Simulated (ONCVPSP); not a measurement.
**An ONCV potential for platinum, from input to tests**

Task: generate the file, and judge it by its errors in other configurations, its logarithmic derivatives, its ghosts and its cutoff.

Program: ONCVPSP 4.0.1.1 (patched build). Reference atom: PBE, scalar-relativistic, spherical and spin-unpolarised. All values are calculated.

## Step 1: The atom and the settings

Typed settings, in words:

```
element                 : platinum (Pt, Z = 78)
type                    : optimised norm-conserving Vanderbilt (ONCV)
frozen core             : [Kr] 4d10
valence charge          : 32
reference configuration : 4f14 5s2 5p6 5d9.5 6s0.5
partial waves           : 5s+6s: rc 1.35 bohr, ncon 4, nbas 9, qcut 8.9 1/bohr, 2 projectors; 5p: rc 1.20 bohr, ncon 5, nbas 8, qcut 7.8 1/bohr, 2 projectors, debl 1.4 Ha; 5d: rc 2.10 bohr, ncon 5, nbas 10, qcut 6.9 1/bohr, 2 projectors, debl 4 Ha; 4f: rc 0.85 bohr, ncon 4, nbas 9, qcut 18.9 1/bohr, 2 projectors, debl 2.7 Ha
local potential         : polynomial inside 0.75 bohr (lpopt 2, dvloc0 2 Ha)
core correction         : Teter function, fcfact 1.5, rcfact 1.75
```

The nodes and maxima of the atom's own shells, from an earlier all-electron run, set the scale for the radii.

All-electron outer shells of the reference configuration (PBE, scalar-relativistic, ld1.x):

```tsv
shell	level (eV)	outermost node (bohr)	outermost maximum (bohr)
4d	-305.54	0.20	0.42
5s	-100.56	0.49	0.87
4f	-68.79	–	0.38
5p	-54.84	0.53	0.98
5d	-5.27	0.57	1.28
6s	-5.26	1.14	2.41
6p	-0.69	1.37	3.83
```

## Step 2: The generation run

Pt.dat

```
# ATOM AND REFERENCE CONFIGURATION
# atsym  z   nc   nv     iexc    psfile
  Pt 78.00    9    5        4      upf
#
#   n    l    f
    1    0    2.00
    2    0    2.00
    2    1    6.00
    3    0    2.00
    3    1    6.00
    3    2   10.00
    4    0    2.00
    4    1    6.00
    4    2   10.00
    4    3   14.00
    5    0    2.00
    5    1    6.00
    5    2    9.50
    6    0    0.50
#
# PSEUDOPOTENTIAL AND OPTIMIZATION
# lmax
    3
#
#   l,   rc,      ep,       ncon, nbas, qcut
    0    1.35    0.00    4    9    8.90
    1    1.20    0.00    5    8    7.80
    2    2.10    0.00    5   10    6.90
    3    0.85    0.00    4    9   18.90
#
# LOCAL POTENTIAL
# lloc, lpopt,  rc(5),   dvloc0
    4    2    0.75    2.00
#
# VANDERBILT-KLEINMAN-BYLANDER PROJECTORs
# l, nproj, debl
    0    2    0.70
    1    2    1.40
    2    2    4.00
    3    2    2.70
#
# MODEL CORE CHARGE
# icmod, fcfact, rcfact
    3    1.50    1.75
#
# LOG DERIVATIVE ANALYSIS
# epsh1, epsh2, depsh
   -5.00    5.00    0.04
#
# OUTPUT GRID
# rlmax, drl
    6.00    0.01
#
# TEST CONFIGURATIONS
# ncnf
    4
# nvcnf
#   n    l    f
    5
    4    3   14.00
    5    0    2.00
    5    1    6.00
    5    2    9.00
    6    0    1.00
#
    5
    4    3   14.00
    5    0    2.00
    5    1    6.00
    5    2    9.00
    6    0    0.00
#
    5
    4    3   14.00
    5    0    2.00
    5    1    6.00
    5    2    8.00
    6    0    0.00
#
    5
    4    3   13.00
    5    0    2.00
    5    1    6.00
    5    2   10.00
    6    0    1.00
#
```

Launch:

```console
$ oncvpsp.x < Pt.dat > Pt.out
```

What the program wrote to Pt.out (without the consistency checks and plot data):

```text
ONCVPSP  (Optimized Norm-Conservinng Vanderbilt PSeudopotential)
scalar-relativistic version 4.0.1.1, modified

#   n    l    f        energy (Ha)
    1    0    2.00    -2.8825437E+03
    2    0    2.00    -5.0633754E+02
    2    1    6.00    -4.3874098E+02
    3    0    2.00    -1.1889880E+02
    3    1    6.00    -9.9217657E+01
    3    2   10.00    -7.7896367E+01
    4    0    2.00    -2.5512695E+01
    4    1    6.00    -1.9059836E+01
    4    2   10.00    -1.1228408E+01
    4    3   14.00    -2.5278322E+00
    5    0    2.00    -3.6956863E+00
    5    1    6.00    -2.0151566E+00
    5    2    9.50    -1.9365037E-01
    6    0    0.50    -1.9340799E-01

Reference configufation results
  iterations    32
  all-electron total energy (Ha)   -1.84135200D+04

Begin loop to  construct optimized pseudo wave functions
and semi-local pseudopoentials for all angular momenta

Calculating optimized projector #   1

 for l=   0

    Fraction of norm inside rc  0.896996
    Optimizing pswf for qcut=   8.89 a_B^-1,  ecut=  39.49 Ha
    Residual kinetic energy error=  1.18D-05 Ha

    Energy error per electron        Cutoff
         Ha          eV             Ha
         0.01000     0.27211       25.16
         0.00100     0.02721       30.92
         0.00010     0.00272       35.35
         0.00001     0.00027       40.51

Calculating optimized projector #   2

 for l=   0

    Fraction of norm inside rc  0.039100
    Optimizing pswf for qcut=   8.89 a_B^-1,  ecut=  39.49 Ha
    Residual kinetic energy error=  4.91D-06 Ha

    Energy error per electron        Cutoff
         Ha          eV             Ha
         0.01000     0.27211       20.27
         0.00100     0.02721       27.90
         0.00010     0.00272       33.41
         0.00001     0.00027       38.40

WARNING wellstate: negative energy specified for n= 6 l=  1
WARNING scattering state with energy  0.25000000
WARNING will be used for the first projector

   Wellstate for l =  1  n =  6
     eigenvalue =   0.2500
     asymptotic potential =   0.7500
     half-point radius =  3.8382

Calculating optimized projector #   1

 for l=   1

    Fraction of norm inside rc  0.643918
    Optimizing pswf for qcut=   7.79 a_B^-1,  ecut=  30.35 Ha
    Residual kinetic energy error=  9.00D-03 Ha

    Energy error per electron        Cutoff
         Ha          eV             Ha
         0.01000     0.27211       29.82
         0.00100     0.02721      102.71
         0.00010     0.00272      130.22
         0.00001     0.00027      146.35

Calculating optimized projector #   2

 for l=   1

    Fraction of norm inside rc  0.053494
    Optimizing pswf for qcut=   7.79 a_B^-1,  ecut=  30.35 Ha
    Residual kinetic energy error=  1.51D-03 Ha

    Energy error per electron        Cutoff
         Ha          eV             Ha
         0.01000     0.27211       20.54
         0.00100     0.02721       32.17
         0.00010     0.00272       91.72
         0.00001     0.00027      169.17

   Wellstate for l =  2  n =  8
     eigenvalue =   3.8063
     asymptotic potential =   4.3063
     half-point radius =  3.9298

Calculating optimized projector #   1

 for l=   2

    Fraction of norm inside rc  0.747342
    Optimizing pswf for qcut=   6.90 a_B^-1,  ecut=  23.80 Ha
    Residual kinetic energy error=  5.66D-06 Ha

    Energy error per electron        Cutoff
         Ha          eV             Ha
         0.01000     0.27211       13.90
         0.00100     0.02721       17.70
         0.00010     0.00272       20.59
         0.00001     0.00027       23.40

Calculating optimized projector #   2

 for l=   2

    Fraction of norm inside rc  0.152189
    Optimizing pswf for qcut=   6.90 a_B^-1,  ecut=  23.80 Ha
    Residual kinetic energy error=  3.74D-05 Ha

    Energy error per electron        Cutoff
         Ha          eV             Ha
         0.01000     0.27211       15.76
         0.00100     0.02721       19.49
         0.00010     0.00272       22.62
         0.00001     0.00027       33.16

   Wellstate for l =  3  n =  5
     eigenvalue =   0.1722
     asymptotic potential =   0.6722
     half-point radius = 17.1080

Calculating optimized projector #   1

 for l=   3

    Fraction of norm inside rc  0.908353
    Optimizing pswf for qcut=  18.89 a_B^-1,  ecut= 178.49 Ha
    Residual kinetic energy error=  2.53D-04 Ha

    Energy error per electron        Cutoff
         Ha          eV             Ha
         0.01000     0.27211      151.66
         0.00100     0.02721      167.77
         0.00010     0.00272      278.89
         0.00001     0.00027      518.65

Calculating optimized projector #   2

 for l=   3

    Fraction of norm inside rc  0.000013
    Optimizing pswf for qcut=  18.89 a_B^-1,  ecut= 178.49 Ha
    Residual kinetic energy error=  1.91D-08 Ha

    Energy error per electron        Cutoff
         Ha          eV             Ha
         0.01000     0.27211        0.35
         0.00100     0.02721        1.74
         0.00010     0.00272       82.22
         0.00001     0.00027      120.38

Construct Vanderbilt / Kleinmman-Bylander projectors

B matrix Hermiticity error, ll=   0
   1   2    5.7084E-04

  Orthonormal projector coefficients  2.0512E+01  2.8224E+00

B matrix Hermiticity error, ll=   1
   1   2    3.5976E-04

  Orthonormal projector coefficients  1.8463E+01  5.5769E+00

B matrix Hermiticity error, ll=   2
   1   2    3.4712E-04

  Orthonormal projector coefficients  1.1935E+01  2.0106E+00

B matrix Hermiticity error, ll=   3
   1   2    1.6816E-05

  Orthonormal projector coefficients -4.6598E+01 -1.4829E+01

Model core correction analysis
  based on d2Exc/dn_idn_j

d2excae - all-electron derivatives

   -2.952241D-02   -1.117286D-02   -7.548927D-03   -2.706179D-03
   -7.453072D-04
   -1.117275D-02   -2.969529D-02   -2.537250D-02   -1.163260D-02
   -1.424571D-03
   -7.548872D-03   -2.537256D-02   -2.473221D-02   -1.459674D-02
   -2.104003D-03
   -2.706173D-03   -1.163267D-02   -1.459678D-02   -1.654186D-02
   -1.074009D-02
   -7.453054D-04   -1.424518D-03   -2.103748D-03   -1.073903D-02
   -2.518340D-02

d2excps - pseudofunction derivatives with no core correction

   -5.446213D-02   -1.640543D-02   -9.447432D-03   -2.881472D-03
   -1.200307D-03
   -1.640538D-02   -3.050368D-02   -2.651730D-02   -1.222539D-02
   -1.509463D-03
   -9.447410D-03   -2.651735D-02   -2.599816D-02   -1.508629D-02
   -2.187523D-03
   -2.881479D-03   -1.222548D-02   -1.508636D-02   -1.674579D-02
   -1.079238D-02
   -1.200317D-03   -1.509414D-03   -2.187271D-03   -1.079132D-02
   -2.518685D-02

rms 2nd derivative error    5.255736E-03

rmatch, rhocmatch    0.5213  140.5641

Teter function model core charge with specified parameters

d2excps - pseudofunction derivatives with core correction

   -4.013578D-02   -1.244501D-02   -7.474663D-03   -2.402682D-03
   -8.778542D-04
   -1.244497D-02   -2.571626D-02   -2.340510D-02   -1.140847D-02
   -1.204257D-03
   -7.474621D-03   -2.340509D-02   -2.390120D-02   -1.455679D-02
   -2.000933D-03
   -2.402676D-03   -1.140851D-02   -1.455683D-02   -1.664209D-02
   -1.074215D-02
   -8.778542D-04   -1.204196D-03   -2.000678D-03   -1.074109D-02
   -2.516471D-02

rms 2nd derivative error    2.371566E-03

Pseudoatom total energy -516.767762

Diagnostic tests using Vanderbilt-Kleinman-Bylander pseudopotentials
  1 or more projectors used as specified by nproj input data

   l    rcore       rmatch      e in        delta e   norm test  slope test

   0   1.3574876   1.3987039  -3.6956863  -0.0000042   1.0002630   1.0002633
   0   1.3574876   1.3987039  -0.1934080   0.0000091   1.0000811   1.0000719

   1   1.2044153   1.2409840  -2.0151566  -0.0000319   1.0002103   1.0002510
   1   1.2044153   1.2409840   0.2500000   0.0000049   1.0005337   1.0005337

   2   2.1008182   2.1646036  -0.1936504   0.0000005   1.0000587   1.0000689
   2   2.1008182   2.1646036   3.8063496   0.0000518   1.0002196   1.0002196

   3   0.8513211   0.8771690  -2.5278322  -0.0000463   1.0006754   1.0007224
   3   0.8513211   0.8771690   0.1721678   0.0000503   1.0009946   1.0009946

 Testing for bound ghosts
   n   l    E NL Schr. Eq   E Basis Diag.   E Cutoff

   1   0       -3.695690       -3.695683    190.07
   2   0       -0.193399       -0.059939    190.07

   2   1       -2.015189       -2.014769    208.47

   3   2       -0.193650       -0.192779    125.66

   4   3       -2.527879       -2.527532    682.44

 Testing for highly-localized positive-energy ghosts
       l    <radius>/rc     E Basis Diag.   E Cutoff

       0        0.255655        4.506754    190.07  WARNING - GHOST(+)

       1        0.944883       13.366603    208.47  WARNING - GHOST(+)

Test configuration 0

   n   l     f        eae           eps        diff
   1   0  2.0000-2882.54371298
   2   0  2.0000 -506.33754403
   2   1  6.0000 -438.74098209
   3   0  2.0000 -118.89879699
   3   1  6.0000  -99.21765663
   3   2 10.0000  -77.89636694
   4   0  2.0000  -25.51269501
   4   1  6.0000  -19.05983556
   4   2 10.0000  -11.22840755
   4   3 14.0000   -2.52783224   -2.52787858   -4.63D-05
   5   0  2.0000   -3.69568628   -3.69569047   -4.19D-06
   5   1  6.0000   -2.01515659   -2.01518851   -3.19D-05
   5   2  9.5000   -0.19365037   -0.19364991    4.57D-07
   6   0  0.5000   -0.19340799   -0.19339889    9.11D-06

    Total energies and differences
      AE_ref= -1.84135200D+04  AE_tst= -1.84135200D+04  dif=  0.00D+00
      PS_ref= -5.16767762D+02  PS_tst= -5.16767762D+02  dif=  1.26D-10
      PSP excitation error= -1.26D-10

Test configuration 1

   n   l     f        eae           eps        diff
   1   0  2.0000-2882.58977367
   2   0  2.0000 -506.38549181
   2   1  6.0000 -438.78887724
   3   0  2.0000 -118.94638657
   3   1  6.0000  -99.26524108
   3   2 10.0000  -77.94410828
   4   0  2.0000  -25.56009571
   4   1  6.0000  -19.10726267
   4   2 10.0000  -11.27592159
   4   3 14.0000   -2.57529182   -2.57358342    1.71D-03
   5   0  2.0000   -3.74179352   -3.74140008    3.93D-04
   5   1  6.0000   -2.05865417   -2.05857735    7.68D-05
   5   2  9.0000   -0.22568882   -0.22569154   -2.72D-06
   6   0  1.0000   -0.20797764   -0.20795598    2.17D-05

    Total energies and differences
      AE_ref= -1.84135200D+04  AE_tst= -1.84135155D+04  dif=  4.50D-03
      PS_ref= -5.16767762D+02  PS_tst= -5.16763325D+02  dif=  4.44D-03
      PSP excitation error=  6.62D-05

Test configuration 2

   n   l     f        eae           eps        diff
   1   0  2.0000-2882.89240984
   2   0  2.0000 -506.68531004
   2   1  6.0000 -439.08875233
   3   0  2.0000 -119.24688898
   3   1  6.0000  -99.56574982
   3   2 10.0000  -78.24436605
   4   0  2.0000  -25.86106209
   4   1  6.0000  -19.40820667
   4   2 10.0000  -11.57675623
   4   3 14.0000   -2.87621042   -2.87719267   -9.82D-04
   5   0  2.0000   -4.04436786   -4.04453103   -1.63D-04
   5   1  6.0000   -2.36315234   -2.36323066   -7.83D-05
   5   2  9.0000   -0.52566799   -0.52567211   -4.12D-06

    Total energies and differences
      AE_ref= -1.84135200D+04  AE_tst= -1.84131776D+04  dif=  3.42D-01
      PS_ref= -5.16767762D+02  PS_tst= -5.16425313D+02  dif=  3.42D-01
      PSP excitation error= -6.13D-05

Test configuration 3

   n   l     f        eae           eps        diff
   1   0  2.0000-2883.36447650
   2   0  2.0000 -507.15873813
   2   1  6.0000 -439.56215014
   3   0  2.0000 -119.71931376
   3   1  6.0000 -100.03816843
   3   2 10.0000  -78.71701409
   4   0  2.0000  -26.33295258
   4   1  6.0000  -19.88008133
   4   2 10.0000  -12.04865177
   4   3 14.0000   -3.34775115   -3.34698830    7.63D-04
   5   0  2.0000   -4.51160619   -4.51139552    2.11D-04
   5   1  6.0000   -2.82397749   -2.82392664    5.09D-05
   5   2  8.0000   -0.95099938   -0.95094924    5.01D-05

    Total energies and differences
      AE_ref= -1.84135200D+04  AE_tst= -1.84124439D+04  dif=  1.08D+00
      PS_ref= -5.16767762D+02  PS_tst= -5.15691504D+02  dif=  1.08D+00
      PSP excitation error= -1.31D-04

Test configuration 4

   n   l     f        eae           eps        diff
   1   0  2.0000-2883.01215955
   2   0  2.0000 -506.84816715
   2   1  6.0000 -439.24570561
   3   0  2.0000 -119.47816910
   3   1  6.0000  -99.79576757
   3   2 10.0000  -78.46898093
   4   0  2.0000  -26.01535176
   4   1  6.0000  -19.54296954
   4   2 10.0000  -11.69228326
   4   3 13.0000   -2.97058182   -2.98714904   -1.66D-02
   5   0  2.0000   -3.88073392   -3.89848900   -1.78D-02
   5   1  6.0000   -2.15559816   -2.15857102   -2.97D-03
   5   2 10.0000   -0.25647397   -0.25480734    1.67D-03
   6   0  1.0000   -0.20614189   -0.20852518   -2.38D-03

    Total energies and differences
      AE_ref= -1.84135200D+04  AE_tst= -1.84109827D+04  dif=  2.54D+00
      PS_ref= -5.16767762D+02  PS_tst= -5.14224342D+02  dif=  2.54D+00
      PSP excitation error= -6.09D-03
```

Wall time 9.8 s (1 thread of Neoverse-N1, shared host).

The projector energies used in the p channel were -2.015, 0.250 Ha; the program set a typed value aside.

Partial waves on a coarse radial grid (AE all-electron, PS pseudo):

| r (bohr) | 4f AE | 4f PS | 5s AE | 5s PS |
| --- | --- | --- | --- | --- |
| 0.105 | 0.2595 | 0.0282 | 0.2964 | 0.0417 |
| 0.210 | 0.9500 | 0.3305 | 0.0005 | 0.1247 |
| 0.315 | 1.3621 | 1.0106 | -0.6678 | 0.2721 |
| 0.420 | 1.4143 | 1.5749 | -0.4095 | 0.4794 |
| 0.525 | 1.2742 | 1.5769 | 0.2262 | 0.7158 |
| 0.630 | 1.0705 | 1.2123 | 0.7777 | 0.9364 |
| 0.735 | 0.8660 | 0.8824 | 1.1035 | 1.0979 |
| 0.840 | 0.6854 | 0.6850 | 1.2234 | 1.1742 |
| 0.945 | 0.5353 | 0.5350 | 1.1998 | 1.1618 |
| 1.050 | 0.4145 | 0.4143 | 1.0941 | 1.0772 |
| 1.155 | 0.3193 | 0.3191 | 0.9514 | 0.9473 |
| 1.260 | 0.2452 | 0.2450 | 0.8007 | 0.8003 |
| 1.365 | 0.1880 | 0.1879 | 0.6583 | 0.6581 |
| 1.470 | 0.1440 | 0.1440 | 0.5320 | 0.5318 |
| 1.575 | 0.1104 | 0.1103 | 0.4244 | 0.4243 |
| 1.680 | 0.0847 | 0.0846 | 0.3352 | 0.3351 |
| 1.785 | 0.0650 | 0.0650 | 0.2627 | 0.2626 |
| 1.890 | 0.0500 | 0.0499 | 0.2046 | 0.2046 |
| 1.995 | 0.0385 | 0.0384 | 0.1586 | 0.1586 |
| 2.100 | 0.0296 | 0.0296 | 0.1225 | 0.1224 |
| 2.205 | 0.0229 | 0.0229 | 0.0943 | 0.0942 |
| 2.310 | 0.0177 | 0.0177 | 0.0723 | 0.0723 |
| 2.415 | 0.0137 | 0.0137 | 0.0554 | 0.0554 |
| 2.520 | 0.0106 | 0.0106 | 0.0423 | 0.0423 |
| 2.625 | 0.0082 | 0.0082 | 0.0323 | 0.0323 |
| 2.730 | 0.0064 | 0.0064 | 0.0246 | 0.0246 |

Densities times 4π (e/bohr³); a dash where the program caps the true core:

| r (bohr) | pseudo valence | true core | model core |
| --- | --- | --- | --- |
| 0.105 | 1.428 | – | 202.2 |
| 0.315 | 147.5 | 488.2 | 144 |
| 0.525 | 136.9 | 136.2 | 71.31 |
| 0.735 | 37.32 | 16.46 | 23.15 |
| 0.945 | 20.94 | 1.645 | 4.302 |
| 1.155 | 11.91 | 0.1619 | 0.311 |
| 1.365 | 6.425 | 0.0163 | 9.437e-05 |
| 1.575 | 3.445 | 0.001692 | 0.003734 |
| 1.785 | 1.91 | 0.0001799 | 6.236e-05 |
| 1.995 | 1.111 | 1.97e-05 | 0.0002017 |
| 2.205 | 0.6734 | 2.173e-06 | 1.929e-05 |
| 2.415 | 0.4216 | 2.702e-07 | 1.842e-05 |
| 2.625 | 0.2706 | 0 | 5.722e-06 |

## Step 3: The configuration tests of the same run

The tests as a table, with energies relative to 4f14 5s2 5p6 5d9.5 6s0.5.

```csv
valence configuration,charge,ΔE all-electron (eV),error AE − PS (meV)
4f14 5s2 5p6 5d9 6s1,0,0.123,+1.8
4f14 5s2 5p6 5d9 6s0,+1,9.317,-1.7
4f14 5s2 5p6 5d8 6s0,+2,29.283,-3.6
4f13 5s2 5p6 5d10 6s1,0,69.044,-166
```

## Step 4: Scattering by logarithmic derivatives

Taken from the files of the generation run. The phase is arctan(r·R′/R) of the radial function R, unwrapped, with energies in Ha. A pole is an energy at which the radial function vanishes at the test radius. The pseudo phase is shifted by a multiple of π to meet the all-electron one at the reference energy. Levels narrower than the energy grid can be missing from the poles. The last column is the largest difference on the grid between −0.5 and +0.5 Ha.

| channel | radius (bohr) | reference (Ha) | poles AE | poles PS | window around the reference with phases within 0.05 rad (Ha) | largest difference near zero (rad) |
| --- | --- | --- | --- | --- | --- | --- |
| s | 1.37 | -0.19 | -2.52 | -2.52, 4.49 | below 3.6 | 0.000 |
| p | 1.22 | -2.02 | 1.62 | 1.61 | the whole range | 0.000 |
| d | 2.13 | -0.19 | 0.33 | 0.33 | the whole range | 0.000 |
| f | 0.86 | -2.53 | -1.11 | -1.11 | the whole range | 0.000 |

Phases (rad) along the scan:

| E (Ha) | s AE | s PS | p AE | p PS |
| --- | --- | --- | --- | --- |
| -4.96 | 0.148 | 0.148 | 0.730 | 0.729 |
| -4.48 | -0.673 | -0.673 | 0.501 | 0.501 |
| -4.00 | -1.152 | -1.152 | 0.161 | 0.160 |
| -3.52 | -1.370 | -1.370 | -0.268 | -0.268 |
| -3.04 | -1.489 | -1.489 | -0.660 | -0.660 |
| -2.56 | -1.566 | -1.566 | -0.939 | -0.939 |
| -2.08 | -1.623 | -1.623 | -1.122 | -1.122 |
| -1.60 | -1.670 | -1.670 | -1.245 | -1.245 |
| -1.12 | -1.712 | -1.712 | -1.332 | -1.332 |
| -0.64 | -1.754 | -1.754 | -1.396 | -1.396 |
| -0.16 | -1.797 | -1.797 | -1.447 | -1.447 |
| 0.32 | -1.846 | -1.846 | -1.488 | -1.488 |
| 0.80 | -1.905 | -1.905 | -1.522 | -1.522 |
| 1.28 | -1.980 | -1.980 | -1.552 | -1.552 |
| 1.76 | -2.083 | -2.084 | -1.579 | -1.579 |
| 2.24 | -2.236 | -2.238 | -1.603 | -1.603 |
| 2.72 | -2.475 | -2.484 | -1.627 | -1.627 |
| 3.20 | -2.853 | -2.879 | -1.649 | -1.650 |
| 3.68 | -3.339 | -3.399 | -1.672 | -1.673 |
| 4.16 | -3.762 | -3.888 | -1.696 | -1.697 |
| 4.64 | -4.039 | -6.853 | -1.721 | -1.723 |

## Step 5: Convergence and ghost test

Read off the output, the cutoffs (Ha) at which the residual kinetic energy of the hardest occupied pseudo-wave falls to 1 and 0.1 mHa per electron: 168 Ha and 279 Ha.

The program's own ghost test: no bound ghost flagged; GHOST(+) flagged for s at 122.6 eV, p at 363.7 eV.

Cutoff (Ha) at which the first wave of each channel reaches a given error (Ha per electron):

| error | s | p | d | f |
| --- | --- | --- | --- | --- |
| 1.0e-02 | 25.2 | 29.8 | 13.9 | 151.7 |
| 3.2e-03 | 28.3 | 54.1 | 15.9 | 160.1 |
| 1.0e-03 | 30.9 | 102.7 | 17.7 | 167.8 |
| 3.2e-04 | 33.2 | 119.2 | 19.2 | 177.1 |
| 1.0e-04 | 35.3 | 130.2 | 20.6 | 278.9 |
| 3.2e-05 | 38.0 | 139.3 | 22.0 | 466.5 |
| 1.0e-05 | 40.5 | 146.3 | 23.4 | 518.7 |

## Step 6: Outcome

| quantity | value |
| --- | --- |
| cutoffs for 1 and 0.1 mHa per electron, occupied waves | 168 Ha and 279 Ha |
| bound ghosts | none found |
| GHOST(+) flags | s at 123 eV, p at 364 eV |
| largest test error (AE − PS) | -166 meV, for 4f13 5s2 5p6 5d10 6s1 |
| largest phase difference near zero energy, channels read | 0.000 rad |
| rms error of d²Exc/dn², without and with the model core | 5.26 and 2.37 mHa |
| projector energies reset by the program | p: -2.015, 0.250 Ha |

The worst unpolarised test, 4f13 5s2 5p6 5d10 6s1, is off by 166 meV on 69.0 eV; by total energies transferability rates as fair for so large an energy. That test lies far up in energy; among those under 40 eV, nearer to bonding, the largest error is 3.6 meV. It counts as very hard, with 168 Ha needed at the looser tolerance. At the looser tolerance the 4f wave is the slowest; 5p needs 103 Ha. No bound ghost shows below the valence levels. Near zero energy the phases of the channels with partial waves agree within 0.001 rad. The program also flags highly localised states, GHOST(+) (s, p). All of this concerns the isolated atom, not yet a solid.
